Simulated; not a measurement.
# ZrNbB2: the cost of one run

Computed with an electronic-structure code (DFT r2SCAN, scalar-relativistic, plane waves, PAW, unless a step's input says otherwise).

## 1. The structure to begin with

The structure is orthorhombic, space group Amm2 (No. 38). The conventional cell has a = 3.193 Å, b = 3.427 Å, c = 9.184 Å, α = 90.00°, β = 90.00°, γ = 90.00°. Zr (site symmetry mm2) has 7 B at 2.52 to 2.70 Å as nearest neighbours. Nb (site symmetry mm2) has 6 B at 2.42 to 2.45 Å as nearest neighbours. Around B (site symmetry mm2) lie 2 B at 1.87 Å and 2 Nb at 2.42 Å and 4 Zr at 2.52 Å. B (site symmetry mm2) is surrounded by 2 B at 1.87 Å and 4 Nb at 2.45 Å and 3 Zr at 2.56 to 2.70 Å.

As a file:

```xyz
4
Lattice="3.1930 0.0000 0.0000 0.0000 1.7134 4.5920 0.0000 -1.7134 4.5920" Properties=species:S:1:pos:R:3 pbc="T T T"
Zr    0.0000    0.0000    1.3626
Nb    1.5965    0.0000    7.9145
B     1.5965    0.0000    5.0325
B     0.0000    0.0000    4.0582
```

The structure comes from the Materials Project (structure only).

## 2. The base run

Contents of input.yaml:

```yaml
crystal:
  lattice:
    - [3.192974, 0.0, 0.0]
    - [0.0, 1.713426, 4.591956]
    - [0.0, -1.713426, 4.591956]
  atoms:
    - { symbol: Zr, position: [0.0, 0.148371, 0.148371] }
    - { symbol: Nb, position: [0.5, 0.861774, 0.861774] }
    - { symbol: B, position: [0.5, 0.547974, 0.547974] }
    - { symbol: B, position: [0.0, 0.44188, 0.44188] }
basis:
  ecutwfc: 500
  fft_grid_basis: typed
kpoints:
  mp_grid: { grid: [10, 10, 10] }
hamiltonian:
  xc: r2scan
scf:
  occupations: { method: gaussian, width: 0.05 }
output:
  forces: true
  stress: true
  eigenvalues: true
  bader: true
  write_density: true
  volumetric_format: npy
  elf: true
```

Run with:

```sh
> dft run input.yaml --threads 2 --pin off --max-ram 5120MiB --backend cpu --events-out ev --progress --plain --runs-dir out
```

Q: Estimate wall time and peak memory on 2 threads of Arm Neoverse V1, shared host.

About 44 s, with a peak of 0.65 GiB.
